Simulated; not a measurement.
**CH₄ClNO₂W: how energies converge with the basis set**

An exercise on one series of results from a longer session: the logs are not shown, and one member is left open.

Program: an electronic-structure code, Gaussian basis. Level of theory: one geometry, several basis sets. These are calculated values, not measurements.

Plan: PBE0-D4/def2-SVP; ωB97M-V/def2-SVP; PBE0-D4/def2-QZVPP; ωB97M-V/def2-QZVPP; the functionals' def2-TZVPP values are taken from earlier runs.

## The geometry

The geometry comes from an earlier relaxation with PBE0-D4 in a triple-zeta def2 set; it is a stationary point, not always the lowest conformer. W takes the def2 core potential; no spin-orbit term is included.

10 atoms, charge 0, spin multiplicity 1.

Atoms are counted from 1 here; the program's logs count them from 0.

Bond lengths: C1–N2 1.418 Å, C1–H7 1.095 Å, C1–H8 1.095 Å, C1–H9 1.095 Å, N2–W3 1.741 Å, W3–O4 1.704 Å, W3–O5 1.887 Å, W3–Cl6 2.286 Å, O5–H10 0.959 Å. Angles: N2–C1–H7 110.2°, N2–C1–H8 111.6°, N2–C1–H9 109.8°, H7–C1–H8 108.8°, H7–C1–H9 107.7°, H8–C1–H9 108.7°, C1–N2–W3 154.6°, N2–W3–O4 107.9°, N2–W3–O5 108.5°, N2–W3–Cl6 107.5°, O4–W3–O5 109.4°, O4–W3–Cl6 110.0°, O5–W3–Cl6 113.3°, W3–O5–H10 124.7°.

Set-up of the first run:

Input file in.yaml:

```yaml
crystal:
  periodic: [false, false, false]
  atoms:
    - {symbol: C, position_ang: [-0.118999, -1.336266, 1.191987]}
    - {symbol: N, position_ang: [-0.013404, -0.120607, 0.469141]}
    - {symbol: W, position_ang: [-0.295635, 0.929977, -0.889815]}
    - {symbol: O, position_ang: [-1.112624, 0.032118, -2.085418]}
    - {symbol: O, position_ang: [1.371571, 1.501061, -1.563298]}
    - {symbol: Cl, position_ang: [-1.616529, 2.649231, -0.166402]}
    - {symbol: H, position_ang: [0.875357, -1.694178, 1.476765]}
    - {symbol: H, position_ang: [-0.617771, -2.113429, 0.602930]}
    - {symbol: H, position_ang: [-0.689672, -1.173116, 2.111661]}
    - {symbol: H, position_ang: [2.217705, 1.325209, -1.147553]}
basis:
  gaussian: {orbitals: def2-SVP}
hamiltonian: {xc: pbe0, dispersion: d4}
output: {orbitals: {seedname: orbitals}}
```

On the command line:

```
$ dft run in.yaml --threads 4 --pin off --events-out ev --progress --plain --max-ram 11315MiB
```

Among the steps run: PBE0-D4 in def2-SVP; ωB97M-V in def2-SVP; PBE0-D4 in def2-QZVPP; ωB97M-V in def2-QZVPP.

One of the session's tables, all rows but one given; the rest of the session is left out.

It belongs to the step «Density functionals: the series». 

```
functional       basis  HOMO (eV)  LUMO (eV)
   PBE0-D4    def2-SVP      -7.80      -1.53
   PBE0-D4  def2-TZVPP          ?          ?
   PBE0-D4  def2-QZVPP      -7.83      -1.69
   ωB97M-V    def2-SVP     -10.01       0.55
   ωB97M-V  def2-TZVPP     -10.04       0.42
   ωB97M-V  def2-QZVPP     -10.07       0.35
```

Q: Estimate the row for PBE0-D4, def2-TZVPP from the others.

**Answer.** HOMO (eV): -7.81; LUMO (eV): -1.64. In the column «HOMO (eV)» it lies between PBE0-D4, def2-QZVPP (-7.83) and PBE0-D4, def2-SVP (-7.80).

Wall time of the runs with 10 atoms in the input: PBE0-D4/def2-SVP single point, 1 s; wB97M-V/def2-SVP single point, 3.2 s; PBE0-D4/def2-TZVPP single point, 3.4 s; PBE0-D4/def2-QZVPP single point, 6.5 s; wB97M-V/def2-TZVPP single point, 9 s; wB97M-V/def2-QZVPP single point, 14 s. They ran on 4 threads of Intel Xeon 6975P-C. Each time covers all that its run computed. The hosts were shared, and the program was a development build.
